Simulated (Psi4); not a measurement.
# SnN2H4 (Sn(NH2)2) at HF/STO-3G

Aim: the energy change on altering one bond length of SnN2H4 (Sn(NH2)2) at HF/STO-3G, from 2 runs. 

The results are computed with Psi4 1.11.

### 1 The structure to begin with

SnN2H4 has 7 atoms, charge 0, and is taken as a singlet. As SMILES, `[NH2][Sn][NH2]`. The shape comes from GFN2-xTB, which is rough for such elements, and wasn't checked as a minimum. This is one conformer, not always the lowest.

Bond lengths: Sn1–N2 2.042 Å, Sn1–N5 2.042 Å, N2–H3 1.009 Å, N2–H4 1.009 Å, N5–H6 1.009 Å, N5–H7 1.009 Å. Angles: N2–Sn1–N5 94.4°, Sn1–N2–H3 126.1°, Sn1–N2–H4 126.2°, Sn1–N5–H6 126.1°, Sn1–N5–H7 126.3°, H3–N2–H4 107.7°, H6–N5–H7 107.6°.

### 2 Energy and gradient at HF/STO-3G

h4n2sn.json

```json
{
  "schema_name": "qcschema_input",
  "schema_version": 1,
  "molecule": {
    "schema_name": "qcschema_molecule",
    "schema_version": 2,
    "symbols": ["Sn", "N", "H", "H", "N", "H", "H"],
    "geometry": [0.01233991, 1.22316303, -2.38969097, 2.8317735, -0.02369717, -0.06780337, 4.70269684, 0.07997321, -0.41649564, 2.6033245, -0.87116374, 1.62527785, -2.82971369, 0.07984093, -0.04244325, -4.69904967, 0.29511853, -0.35419137, -2.62137139, -0.78323479, 1.64532784],
    "molecular_charge": 0,
    "molecular_multiplicity": 1,
    "fix_symmetry": "c1",
    "fix_com": true,
    "fix_orientation": true
  },
  "driver": "gradient",
  "model": {
    "method": "hf",
    "basis": "STO-3G"
  },
  "keywords": {
    "puream": true,
    "e_convergence": 1e-09,
    "d_convergence": 1e-08,
    "scf_type": "pk",
    "scf_properties": ["LOWDIN_CHARGES", "QUADRUPOLE", "DIPOLE"]
  }
}
```

On the command line:

```bash
$ psi4 --qcschema h4n2sn.json -n 1 --memory 1600MB
```

stdout:

```text
[...]
  Running in c1 symmetry.
[...]
  Nuclear repulsion =  248.545712170605952
[...]
  Multiplicity = 1
[...]
  Nalpha       = 34
  Nbeta        = 34
[...]
    Number of basis functions: 41
[...]
   @RHF iter   1: -6072.71833933272592   -3.97224e+00   1.42205e-02 ADIIS/DIIS
[...]
   @RHF iter  10: -6073.10041668284885    6.36646e-12   6.23589e-09 DIIS
[...]
  @RHF Final Energy: -6073.10041668284885
   => Energetics <=
    Nuclear Repulsion Energy =            248.5457121706059525
    One-Electron Energy =               -8896.6754149397620495
    Two-Electron Energy =                2575.0292860863073656
    Total Energy =                      -6073.1004166828488451
[...]
 Multipole Moments:
 ------------------------------------------------------------------------------------
     Multipole            Electronic (a.u.)      Nuclear  (a.u.)        Total (a.u.)
 ------------------------------------------------------------------------------------
 L = 1.  Multiply by 2.5417464519 to convert [e a0] to [Debye]
 Dipole X            :         -0.6174506            0.6170145           -0.0004362
 Dipole Y            :        -60.3155770           60.2718510           -0.0437260
 Dipole Z            :        117.8459443         -117.7563562            0.0895882
 Magnitude           :                                                    0.0996905
 L = 2.  Multiply by 1.3450342976 to convert [e a0^2] to [Debye ang]
 Quadrupole XX       :       -195.3461465          170.0364705          -25.3096760
 Quadrupole XY       :          2.4758851           -2.5219974           -0.0461123
[...]
  -Total Gradient:
     Atom            X                  Y                   Z
    ------   -----------------  -----------------  -----------------
       1        0.000271251774     0.031751973712    -0.061776208498
       2        0.051834024244    -0.019112021066     0.035001611482
       3       -0.008941275038    -0.002740006291     0.005830860737
       4        0.004036366557     0.005161425634    -0.010155832650
       5       -0.051116333765    -0.017159513833     0.035623087162
       6        0.008061500217    -0.003146808126     0.005667816830
       7       -0.004145533986     0.005244951339    -0.010191335464
[...]
```

The result, in JSON:

```text
{
 "driver": "gradient",
 "model": {
  "method": "hf",
  "basis": "STO-3G"
 },
 "success": true,
 "return_result": [0.0002712517736669568, 0.03175197371162611, -0.06177620849754745, 0.05183402424404124, -0.01911202106627269, 0.03500161148242939, -0.008941275038027163, -0.0027400062906397637, 0.00583086073726468, 0.004036366556536497, 0.0051614256339217734, -0.010155832650185492, -0.05111633376492469, -0.01715951383329596, 0.03562308716216289, 0.008061500217094342, -0.0031468081261648018, 0.005667816830007347, -0.004145533986284512, 0.005244951339399062, -0.010191335464184437],
 "properties": {
  "calcinfo_nbasis": 41,
  "calcinfo_nmo": 41,
  "calcinfo_nalpha": 34,
  "calcinfo_nbeta": 34,
  "calcinfo_natom": 7,
  "nuclear_repulsion_energy": 248.54571217060595,
  "return_energy": -6073.100416682849,
  "return_gradient": [0.0002712517736669568, 0.03175197371162611, -0.06177620849754745, 0.05183402424404124, -0.01911202106627269, 0.03500161148242939, -0.008941275038027163, -0.0027400062906397637, 0.00583086073726468, 0.004036366556536497, 0.0051614256339217734, -0.010155832650185492, -0.05111633376492469, -0.01715951383329596, 0.03562308716216289, 0.008061500217094342, -0.0031468081261648018, 0.005667816830007347, -0.004145533986284512, 0.005244951339399062, -0.010191335464184437],
  "scf_one_electron_energy": -8896.675414939762,
  "scf_two_electron_energy": 2575.0292860863074,
  "scf_dipole_moment": [-0.0004361667732871721, -0.04372598749160517, 0.08958817696159826],
  "scf_total_energy": -6073.100416682849,
  "scf_total_gradient": [0.0002712517736669568, 0.03175197371162611, -0.06177620849754745, 0.05183402424404124, -0.01911202106627269, 0.03500161148242939, -0.008941275038027163, -0.0027400062906397637, 0.00583086073726468, 0.004036366556536497, 0.0051614256339217734, -0.010155832650185492, -0.05111633376492469, -0.01715951383329596, 0.03562308716216289, 0.008061500217094342, -0.0031468081261648018, 0.005667816830007347, -0.004145533986284512, 0.005244951339399062, -0.010191335464184437],
  "scf_iterations": 10
 }
}
```

Wall time 2.7 s (1 thread of Intel Xeon at 2.60GHz (Ice Lake), shared host); peak memory 0.19 GiB.

### 3 The distorted shape: a single-point energy at HF/STO-3G

h4n2sn.xyz

```xyz
7
H4N2Sn
Sn     0.024669     0.714559    -1.399002
N      1.516649     0.054749    -0.170312
H      2.506699     0.109609    -0.354832
H      1.377620    -0.461000     0.860060
N     -1.479281     0.109539    -0.156892
H     -2.468491     0.223459    -0.321862
H     -1.369031    -0.347181     0.736238
```

calc.py

```python
import psi4

psi4.set_memory('1600 MB')
psi4.set_num_threads(1)
psi4.core.set_output_file('psi4.out', False)

with open('h4n2sn.xyz') as f:
    atoms = ''.join(f.readlines()[2:])
m = psi4.geometry('0 1\n' + atoms + 'symmetry c1')

psi4.set_options(dict(basis='STO-3G', puream=True, e_convergence=1e-09, d_convergence=1e-08, scf_type='pk'))

result, w = psi4.energy('scf', return_wfn=True)
psi4.oeprop(w, 'WIBERG_LOWDIN_INDICES', 'MAYER_INDICES', 'QUADRUPOLE')
print(f'scf energy: {result:.10f} Eh')
```

On the command line:

```bash
$ python calc.py
```

psi4.out:

```text
[...]
  Running in c1 symmetry.
[...]
  Nuclear repulsion =  247.620999829484333
[...]
  Multiplicity = 1
[...]
  Nalpha       = 34
  Nbeta        = 34
[...]
    Number of basis functions: 41
[...]
   @RHF iter   1: -6072.68903375169521   -4.07526e+00   1.43601e-02 ADIIS/DIIS
[...]
   @RHF iter  11: -6073.08416701417173   -4.54747e-12   3.61417e-09 DIIS
[...]
    Orbital Energies [Eh]
    ---------------------
    Doubly Occupied:
       1A   -1029.827362     2A   -153.460805     3A   -145.290287
       4A   -145.289733     5A   -145.289400     6A    -29.539352
       7A    -26.522939     8A    -26.520978     9A    -26.519346
      10A    -18.124938    11A    -18.124890    12A    -18.123357
      13A    -18.121401    14A    -18.121091    15A    -15.192706
      16A    -15.187409    17A     -4.754318    18A     -3.513161
      19A     -3.504786    20A     -3.497994    21A     -1.001384
      22A     -0.976972    23A     -0.831605    24A     -0.831509
      25A     -0.825306    26A     -0.819367    27A     -0.818547
      28A     -0.533192    29A     -0.508399    30A     -0.478170
      31A     -0.388905    32A     -0.291891    33A     -0.253164
      34A     -0.198127
[...]
  @RHF Final Energy: -6073.08416701417173
   => Energetics <=
    Nuclear Repulsion Energy =            247.6209998294843331
    One-Electron Energy =               -8894.8447564440648421
    Two-Electron Energy =                2574.1395896004100905
    Total Energy =                      -6073.0841670141708164
[...]
 Multipole Moments:
 ------------------------------------------------------------------------------------
     Multipole            Electronic (a.u.)      Nuclear  (a.u.)        Total (a.u.)
 ------------------------------------------------------------------------------------
 L = 1.  Multiply by 2.5417464519 to convert [e a0] to [Debye]
 Dipole X            :          0.0571907           -0.0703976           -0.0132069
 Dipole Y            :          5.1852521           -5.2098641           -0.0246120
 Dipole Z            :        -10.1291534           10.1814677            0.0523143
 Magnitude           :                                                    0.0593039
 L = 2.  Multiply by 1.3450342976 to convert [e a0^2] to [Debye ang]
 Quadrupole XX       :       -195.1610452          169.8542525          -25.3067927
 Quadrupole XY       :          3.3215643           -3.3288358           -0.0072715
[...]
```

Standard output:

```text
scf energy: -6073.0841670142 Eh
```

Run time: 1.9 s. Hardware: 1 thread of Intel Xeon at 2.60GHz (Ice Lake), shared host; peak memory 0.19 GiB.

### 4 What came out

At HF/STO-3G:

```
                                                         quantity           value
                                        first shape: total energy  -6073.10042 Eh
                                       first shape: dipole moment          0.25 D
                                         first shape: HOMO energy        -5.36 eV
                                         first shape: LUMO energy         5.89 eV
                                       first shape: HOMO–LUMO gap        11.26 eV
                            first shape: largest force on an atom      3.572 eV/Å
                                    distorted shape: total energy  -6073.08417 Eh
                                   distorted shape: dipole moment          0.15 D
                                     distorted shape: HOMO energy        -5.39 eV
                                     distorted shape: LUMO energy         5.88 eV
                                   distorted shape: HOMO–LUMO gap        11.27 eV
energy change with the N2–H4 bond stretched from 1.009 to 1.161 Å        0.442 eV
```

In words: With the N2–H4 bond stretched from 1.009 to 1.161 Å the energy rises by 0.44 eV (42.7 kJ/mol). The first shape isn't relaxed at this level, so the change isn't measured from a minimum. The minimal basis adds a large error of its own. The largest force (first shape) is 3.57 eV/Å: the shape isn't a stationary point for this species at this level. Relativity is left out (first shape) although the molecule holds a heavy atom. Relativity is left out (distorted shape) although the molecule holds a heavy atom.
